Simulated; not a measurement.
CH4AlBOSi, SMILES O=C[SiH]1[BH][AlH]1, vertical energies of changing the electron count

Program: an electronic-structure code, Python API.

Notebook, run cell by cell (the value of a cell's last expression is shown):

In [1]:
```python
import dft as az
```

In [2]:
```python
def total_energy(molecule, charge=0, unpaired=0):
    calc = molecule.calculation().basis(gaussian="6-31G*").functional("hf")
    if charge:
        calc = calc.charge(charge)
    if unpaired:
        calc = calc.spin("collinear", total=unpaired)
    return calc.run(threads=1, backend="cpu").report["free_energy_ev"]
```

In [3]:
```python
ch4albosi = (
    az.Crystal.molecule()
    .atom("O", (1.5658, 2.179, 0.1734))
    .atom("C", (1.3695, 1.0175, 0.2934))
    .atom("Si", (0.0697, 0.1325, -0.7125))
    .atom("B", (-0.2171, -1.6454, 0.0437))
    .atom("Al", (-1.8024, -0.1036, 0.2778))
    .atom("H", (1.9907, 0.4907, 0.9977))
    .atom("H", (0.2409, 0.1727, -2.1603))
    .atom("H", (0.0846, -2.7556, 0.2256))
    .atom("H", (-3.2133, 0.4661, 0.8442))
)

# delta-SCF style differences, no relaxation
parent = total_energy(ch4albosi, 0, 0)
cation = total_energy(ch4albosi, 1, 1)
print(f"E(N)   = {parent:.5f} eV")
print(f"E(N-1) = {cation:.5f} eV  (1 unpaired)")
print(f"vertical ionisation energy {cation - parent:.3f} eV")
```
```text
E(N)   = -18242.09818 eV
E(N-1) = -18235.37782 eV  (1 unpaired)
vertical ionisation energy 6.720 eV
```

At this unrelaxed geometry removing an electron costs 6.72 eV.

What to keep in mind:
- Total energies depend on the basis set; only differences at equal settings carry meaning.
- The geometry is a force-field or estimated start, not a minimum of this method, and the basis set is short of its limit. All parts are taken at fixed geometry, without zero-point energy. At an unrelaxed start these energies can be a whole eV from those at the minimum, and a small affinity can change sign.
- Hartree-Fock leaves correlation out, so bond, atomisation and ionisation energies come out well too low.
- Run time: 20 s on 1 thread of Arm Neoverse V1, on a shared host, peak memory 0.33 GiB.
